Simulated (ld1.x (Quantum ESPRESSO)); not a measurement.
**Pseudopotential generation for thorium: TM, LDA (PW92)**

Aim: build the potential from the settings below, then test how well it stands in for the atom: other configurations, scattering, ghost states and the plane-wave cutoff that it needs.

Method: ld1.x (Quantum ESPRESSO) 7.5, LDA (PW92), scalar-relativistic.

## (1) The atom and the settings

The settings as typed:

```json
{"element": "thorium (Th, Z = 90)", "type": "norm-conserving Troullier–Martins (Kleinman–Bylander form)", "frozen core": "[Rn]", "valence charge": "4", "reference configuration": "5f0 6d2 7s2 7p0", "partial waves": "7p (bound, empty): rc 4.15 bohr; 6d (bound): rc 3.50 bohr; 5f (bound, empty): rc 2.06 bohr; 7s (bound): rc 3.60 bohr", "local potential": "the s channel", "core correction": "not asked for"}
```

An earlier all-electron run gives the scale for the radii.

All-electron outer shells of the reference configuration (LDA (PW92), scalar-relativistic, ld1.x):

```json
{"shell": "6s", "level (eV)": "-46.17", "outermost node (bohr)": "0.81", "outermost maximum (bohr)": "1.40"}
{"shell": "6p", "level (eV)": "-23.48", "outermost node (bohr)": "0.92", "outermost maximum (bohr)": "1.67"}
{"shell": "7s", "level (eV)": "-4.57", "outermost node (bohr)": "1.82", "outermost maximum (bohr)": "3.49"}
{"shell": "5f", "level (eV)": "-3.99", "outermost node (bohr)": "0.46", "outermost maximum (bohr)": "1.15"}
{"shell": "6d", "level (eV)": "-3.21", "outermost node (bohr)": "1.13", "outermost maximum (bohr)": "2.43"}
{"shell": "7p", "level (eV)": "-1.33", "outermost node (bohr)": "2.27", "outermost maximum (bohr)": "4.89"}
```

## (2) The generation run

The input, Th.in:

```
 &input
   title='Th', zed=90., rel=1, dft='PW', iswitch=3,
   config='[Rn] 5f0 6d2 7s2 7p0',
   nld=4, rlderiv=4.50, eminld=-2.0, emaxld=5.0, deld=0.02
 /
 &inputp
   pseudotype=2, tm=.true., lloc=0,
   nlcc=.false.,
   file_pseudopw='Th.UPF', file_wfcaegen='ae.wfc', file_wfcncgen='nc.wfc', file_beta='beta', file_chi='chi'
 /
4
7P  2  1   0.00   0.00  4.15  4.15  0.0
6D  3  2   2.00   0.00  3.50  3.50  0.0
5F  4  3   0.00   0.00  2.06  2.06  0.0
7S  1  0   2.00   0.00  3.60  3.60  0.0
 &test
   configts(1)='5f0 6d2 7s2 7p0'
 /
```

Started as:

```
$ ld1.x < Th.in > Th.out
```

What the program wrote to Th.out (without the banner and most projector matrices):

```text
     Program LD1 v.7.5
     --------------------------- All-electron run ----------------------------

     Th
     scalar relativistic calculation

     atomic number is 90.00
     dft =PW   lsd =0 sic =0 latt =0  beta=0.20 tr2=1.0E-14
     Exchange-correlation= PW
                           (   1   4   0   0   0   0   0)
     mesh =1289 r(mesh) =  99.50325 a.u. xmin = -7.00 dx = 0.01250
     1 Ry =  13.60569312 eV, c = 137.03599908

     n l     nl                  e(Ry)          e(Ha)          e(eV)
     1 0     1S 1( 2.00)     -8083.4822     -4041.7411   -109981.3781
     2 0     2S 1( 2.00)     -1499.0391      -749.5196    -20395.4662
     2 1     2P 1( 6.00)     -1254.3361      -627.1680    -17066.1114
     3 0     3S 1( 2.00)      -375.6825      -187.8413     -5111.4212
     3 1     3P 1( 6.00)      -307.4048      -153.7024     -4182.4548
     4 0     4S 1( 2.00)       -94.3929       -47.1964     -1284.2807
     4 1     4P 1( 6.00)       -72.0763       -36.0381      -980.6476
     3 2     3D 1(10.00)      -246.2372      -123.1186     -3350.2279
     5 0     5S 1( 2.00)       -20.8263       -10.4132      -283.3567
     5 1     5P 1( 6.00)       -14.0047        -7.0024      -190.5438
     4 2     4D 1(10.00)       -48.9798       -24.4899      -666.4037
     6 0     6S 1( 2.00)        -3.3934        -1.6967       -46.1700
     5 2     5D 1(10.00)        -6.6861        -3.3430       -90.9687
     4 3     4F 1(14.00)       -24.2337       -12.1169      -329.7169
     6 1     6P 1( 6.00)        -1.7257        -0.8628       -23.4790
     5 3     5F 1( 0.00)        -0.2934        -0.1467        -3.9922
     6 2     6D 1( 2.00)        -0.2357        -0.1178        -3.2067
     7 0     7S 1( 2.00)        -0.3357        -0.1679        -4.5675
     7 1     7P 1( 0.00)        -0.0981        -0.0490        -1.3345

     final scf error:  4.9E-16 reached in  33 iterations

     Etot =  -52868.504400 Ry,  -26434.252200 Ha, -719312.646741 eV

     Ekin =   61681.563467 Ry,   30840.781734 Ha,  839220.423884 eV
     Encl = -133416.599932 Ry,  -66708.299966 Ha,-1815225.316182 eV
     Eh   =   19746.913734 Ry,    9873.456867 Ha,  268670.448389 eV
     Exc  =    -880.381670 Ry,    -440.190835 Ha,  -11978.202833 eV

     normalization and overlap integrals

     s(1S/1S) =  1.000000  <r> =   0.0141  <r2> =    0.0003  r(max) =   0.0084
     s(2S/2S) =  1.000000  <r> =   0.0592  <r2> =    0.0042  r(max) =   0.0498
     s(2P/2P) =  1.000000  <r> =   0.0549  <r2> =    0.0037  r(max) =   0.0423
     s(3S/3S) =  1.000000  <r> =   0.1528  <r2> =    0.0267  r(max) =   0.1405
     s(3P/3P) =  1.000000  <r> =   0.1566  <r2> =    0.0285  r(max) =   0.1441
     s(4S/4S) =  1.000000  <r> =   0.3318  <r2> =    0.1242  r(max) =   0.3167
     s(4P/4P) =  1.000000  <r> =   0.3567  <r2> =    0.1445  r(max) =   0.3371
     s(3D/3D) =  1.000000  <r> =   0.1422  <r2> =    0.0236  r(max) =   0.1165
     s(5S/5S) =  1.000000  <r> =   0.6968  <r2> =    0.5426  r(max) =   0.6621
     s(5P/5P) =  1.000000  <r> =   0.7848  <r2> =    0.6911  r(max) =   0.7318
     s(4D/4D) =  1.000000  <r> =   0.3709  <r2> =    0.1583  r(max) =   0.3371
     s(6S/6S) =  1.000000  <r> =   1.5311  <r2> =    2.6167  r(max) =   1.4017
     s(5D/5D) =  1.000000  <r> =   0.9291  <r2> =    0.9805  r(max) =   0.8396
     s(4F/4F) =  1.000000  <r> =   0.3703  <r2> =    0.1610  r(max) =   0.2975
     s(6P/6P) =  1.000000  <r> =   1.8759  <r2> =    3.9574  r(max) =   1.6698
     s(5F/5F) =  1.000000  <r> =   1.5975  <r2> =    3.2013  r(max) =   1.1476
     s(6D/6D) =  1.000000  <r> =   3.1447  <r2> =   11.6763  r(max) =   2.4295
     s(7S/7S) =  1.000000  <r> =   4.0404  <r2> =   18.4067  r(max) =   3.4910
     s(7P/7P) =  1.000000  <r> =   5.8481  <r2> =   39.0542  r(max) =   4.8924

     ------------------------ End of All-electron run ------------------------

     --------------------- Generating NC pseudopotential ---------------------

      Generating local pot.: lloc=0, matching radius rcloc =   3.6000

      Wfc   7P  rcut= 4.159  Using Troullier-Martins method

      Wfc   6D  rcut= 3.491  Using Troullier-Martins method

      Wfc   5F  rcut= 2.065  Using Troullier-Martins method

     ------------------- End of pseudopotential generation -------------------

     [... the all-electron block is printed once more ...]


     Computing logarithmic derivative in   4.51073
     Computing logarithmic derivative in   4.51073
     Computing the partial wave expansion
       no projector for channel:   0
     R is outside the sphere for l=    1 j= 0.00
     R is outside the sphere for l=    2 j= 0.00
     R is outside the sphere for l=    3 j= 0.00

     ---------------------- Testing the pseudopotential ----------------------

     Th
     scalar relativistic calculation

     atomic number is 90.00   valence charge is  4.00
     dft =PW   lsd =0 sic =0 latt =0  beta=0.20 tr2=1.0E-14
     mesh =1289 r(mesh) =  99.50325 xmin = -7.00 dx = 0.01250

     n l     nl             e AE (Ry)        e PS (Ry)    De AE-PS (Ry)
     4 3     5F   1( 0.00)       -0.29342       -0.29342       -0.00000
     3 2     6D   1( 2.00)       -0.23569       -0.23569        0.00000
     1 0     7S   1( 2.00)       -0.33570       -0.33570        0.00000
     2 1     7P   1( 0.00)       -0.09809       -0.09809       -0.00000

     eps = 4.3E-15  iter =  7

     Etot =  -52868.504400 Ry,  -26434.252200 Ha, -719312.646741 eV
     Etotps =    -4.732609 Ry,      -2.366304 Ha,     -64.390419 eV

     Ekin =       2.881311 Ry,       1.440656 Ha,      39.202239 eV
     Encl =      -7.987370 Ry,      -3.993685 Ha,    -108.673700 eV
     Ehrt =       4.001680 Ry,       2.000840 Ha,      54.445629 eV
     Ecxc =      -1.369904 Ry,      -0.684952 Ha,     -18.638497 eV
     Epseu=      -2.258326 Ry,      -1.129163 Ha,     -30.726090 eV

     ---------------------- End of pseudopotential test ----------------------
```

It took 2.9 s on 1 thread of Neoverse-V1, shared host. (Generation and the later configuration tests together.)

All-electron and pseudo partial waves u(r) = r·R(r), from the program's wave files:

```
r (bohr)    7p AE   7p PS
   0.208  -0.0458  0.0015
   0.415   0.0131  0.0058
   0.622   0.1276  0.0129
   0.830   0.0478  0.0229
   1.038  -0.0843  0.0354
   1.245  -0.1760  0.0504
   1.453  -0.2082  0.0678
   1.660  -0.1905  0.0875
   1.868  -0.1397  0.1095
   2.075  -0.0710  0.1339
   2.282   0.0048  0.1608
   2.490   0.0808  0.1905
   2.698   0.1522  0.2229
   2.905   0.2166  0.2574
   3.113   0.2733  0.2937
   3.320   0.3216  0.3299
   3.528   0.3620  0.3645
   3.735   0.3947  0.3951
   3.943   0.4206  0.4206
   4.150   0.4400  0.4400
   4.358   0.4537  0.4537
   4.565   0.4624  0.4624
   4.773   0.4666  0.4666
   4.980   0.4670  0.4670
   5.188   0.4641  0.4641
   5.395   0.4584  0.4584
```

(Part 1 of 2 ends here.)
